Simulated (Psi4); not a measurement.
# CHFNSi (SMILES N#C[SiH]F) at UMP2/aug-cc-pVDZ (density fitting with def2-universal-jkfit, density fitting for correlation, sweep point 3)

Aim: the vertical ionisation energy of CHFNSi at UMP2/aug-cc-pVDZ (density fitting with def2-universal-jkfit, density fitting for correlation, sweep point 3), from 2 runs. 

The calculation is run with Psi4 1.11.

2 further runs of the same task are left out: 2 set aside as unsound or not needed.

### 1 Starting point

The species is CHFNSi (5 atoms), meant as a doublet with charge 0. SMILES: `N#C[SiH]F`. The coordinates come from a PBE0-D4/def2-TZVP relaxation.

Bond lengths: N1–C2 1.154 Å, C2–Si3 1.837 Å, Si3–F4 1.591 Å, Si3–H5 1.482 Å. Angles: N1–C2–Si3 173.9°, C2–Si3–F4 108.1°, C2–Si3–H5 109.3°, F4–Si3–H5 109.8°.

### 2 The energy at UMP2/aug-cc-pVDZ (density fitting with def2-universal-jkfit, density fitting for correlation, sweep point 3)

Contents of input.inp:

```
memory 1600 MB

molecule molecule1 {
  0 2
  N      1.347400    -1.164000     1.391300
  C      0.713800    -0.590000     0.616200
  Si    -0.146100     0.297600    -0.743500
  F     -1.590300    -0.347100    -0.917700
  H     -0.274900     1.730000    -0.387600
  symmetry c1
}

set {
  basis           aug-cc-pVDZ
  reference       uhf
  puream          true
  scf_type        df
  num_frozen_docc 8
  df_basis_scf    def2-universal-jkfit
  maxiter         150
}

E = energy('mp2')
```

Launch:

```bash
psi4 -i input.inp -o input.out -n 1
```

input.out:

```text
[...]
  Running in c1 symmetry.
[...]
  Nuclear repulsion =  130.764801251187777
[...]
  Multiplicity = 2
[...]
  Nalpha       = 19
  Nbeta        = 18
[...]
    Number of basis functions: 105
[...]
   @DF-UHF iter   1:  -481.15999276455761   -1.12590e+00   4.49684e-03 ADIIS/DIIS
[...]
   @DF-UHF iter  22:  -481.30964312559945   -7.10543e-12   7.35301e-09 DIIS
[...]
   @S^2 Observed:                7.947049702E-01
[...]
    Orbital Energies [Eh]
    ---------------------
    Alpha Occupied:
       1A    -68.900230     2A    -26.336169     3A    -15.620866
       4A    -11.278606     5A     -6.241240     6A     -4.352415
       7A     -4.345401     8A     -4.343840     9A     -1.632876
      10A     -1.254235    11A     -0.847519    12A     -0.736594
      13A     -0.708407    14A     -0.696665    15A     -0.613304
      16A     -0.562117    17A     -0.520306    18A     -0.504105
      19A     -0.393306
    Alpha Virtual:
      20A      0.034983    21A      0.041625    22A      0.051228
      23A      0.055600    24A      0.082840    25A      0.092650
[...]
  @DF-UHF Final Energy:  -481.30964312559945
   => Energetics <=
    Nuclear Repulsion Energy =            130.7648012511877766
    One-Electron Energy =                -924.9817076230440307
    Two-Electron Energy =                 312.9072632462567753
    Total Energy =                       -481.3096431255994503
  UHF NO Occupations:
  HONO-2 :   17  A 1.9948957
  HONO-1 :   18  A 1.9842322
[...]
 Multipole Moments:
 ------------------------------------------------------------------------------------
     Multipole            Electronic (a.u.)      Nuclear  (a.u.)        Total (a.u.)
 ------------------------------------------------------------------------------------
 L = 1.  Multiply by 2.5417464519 to convert [e a0] to [Debye]
 Dipole X            :         -1.4261731            1.2366637           -0.1895094
 Dipole Y            :         -1.0710909            1.9626300            0.8915391
 Dipole Z            :         -1.3372364            0.4841691           -0.8530672
 Magnitude           :                                                    1.2483907
[...]
```

It took 2.7 s on 1 thread of Intel Xeon Platinum 8488C (Sapphire Rapids), shared host; peak memory 0.29 GiB.

### 3 The singlet cation, same level

Contents of job.inp:

```
memory 1600 mb

molecule system {
  1 1
  N      1.347400    -1.164000     1.391300
  C      0.713800    -0.590000     0.616200
  Si    -0.146100     0.297600    -0.743500
  F     -1.590300    -0.347100    -0.917700
  H     -0.274900     1.730000    -0.387600
  units angstrom
  symmetry c1
}

set basis aug-cc-pVDZ
set reference rhf
set puream true
set scf_type df
set num_frozen_docc 8
set df_basis_scf def2-universal-jkfit

e = energy('mp2')
print_variables()
```

Launch:

```bash
psi4 -i job.inp -o job.out -n 1
```

job.out:

```text
[...]
  Running in c1 symmetry.
[...]
  Nuclear repulsion =  130.764801251187777
[...]
  Multiplicity = 1
[...]
  Nalpha       = 18
  Nbeta        = 18
[...]
    Number of basis functions: 105
[...]
   @DF-RHF iter   1:  -480.81888807634175   -7.84791e-01   4.48174e-03 DIIS/ADIIS
[...]
   @DF-RHF iter  14:  -480.94929393278284   -2.78533e-12   3.85685e-09 DIIS
[...]
    Orbital Energies [Eh]
    ---------------------
    Doubly Occupied:
       1A    -69.236805     2A    -26.591470     3A    -15.854682
       4A    -11.505971     5A     -6.567303     6A     -4.674583
       7A     -4.672770     8A     -4.671454     9A     -1.874346
      10A     -1.463811    11A     -1.084410    12A     -0.972190
      13A     -0.942405    14A     -0.930507    15A     -0.841269
      16A     -0.783358    17A     -0.713046    18A     -0.709806
[...]
  @DF-RHF Final Energy:  -480.94929393278284
   => Energetics <=
    Nuclear Repulsion Energy =            130.7648012511877766
    One-Electron Energy =                -915.2478161364272182
    Two-Electron Energy =                 303.5337209524565765
    Total Energy =                       -480.9492939327828367
[...]
 Multipole Moments:
 ------------------------------------------------------------------------------------
     Multipole            Electronic (a.u.)      Nuclear  (a.u.)        Total (a.u.)
 ------------------------------------------------------------------------------------
 L = 1.  Multiply by 2.5417464519 to convert [e a0] to [Debye]
 Dipole X            :         -0.8286866            1.2366637            0.4079771
 Dipole Y            :         -0.3857229            1.9626300            1.5769071
 Dipole Z            :         -2.2376498            0.4841691           -1.7534807
 Magnitude           :                                                    2.3932772
[...]
```

It took 2.2 s on 1 thread of Intel Xeon Platinum 8488C (Sapphire Rapids), shared host; peak memory 0.29 GiB.

### 4 Outcome

At UMP2/aug-cc-pVDZ (density fitting with def2-universal-jkfit, density fitting for correlation, sweep point 3), 8 core orbitals frozen:

| quantity | value |
| --- | --- |
| doublet CHFNSi: total energy | -481.87358 Eh |
| doublet CHFNSi: HOMO energy (Hartree–Fock orbitals) (highest over α and β) | -10.70 eV |
| doublet CHFNSi: LUMO energy (Hartree–Fock orbitals) (lowest over α and β) | -0.01 eV |
| doublet CHFNSi: correlation energy (8 core orbitals frozen) | -563.9 mEh |
| doublet CHFNSi: ⟨S²⟩ of the reference determinant | 0.795 |
| singlet cation: total energy | -481.52195 Eh |
| singlet cation: HOMO energy (Hartree–Fock orbitals) | -19.31 eV |
| singlet cation: LUMO energy (Hartree–Fock orbitals) | -8.85 eV |
| singlet cation: HOMO–LUMO gap (Hartree–Fock orbitals) | 10.46 eV |
| singlet cation: correlation energy (8 core orbitals frozen) | -572.7 mEh |
| vertical ionisation energy (to the singlet cation) | 9.568 eV |

In words: The vertical ionisation energy comes to 9.57 eV (221 kcal/mol). Only the singlet of the ionised species was computed; a triplet could lie lower.
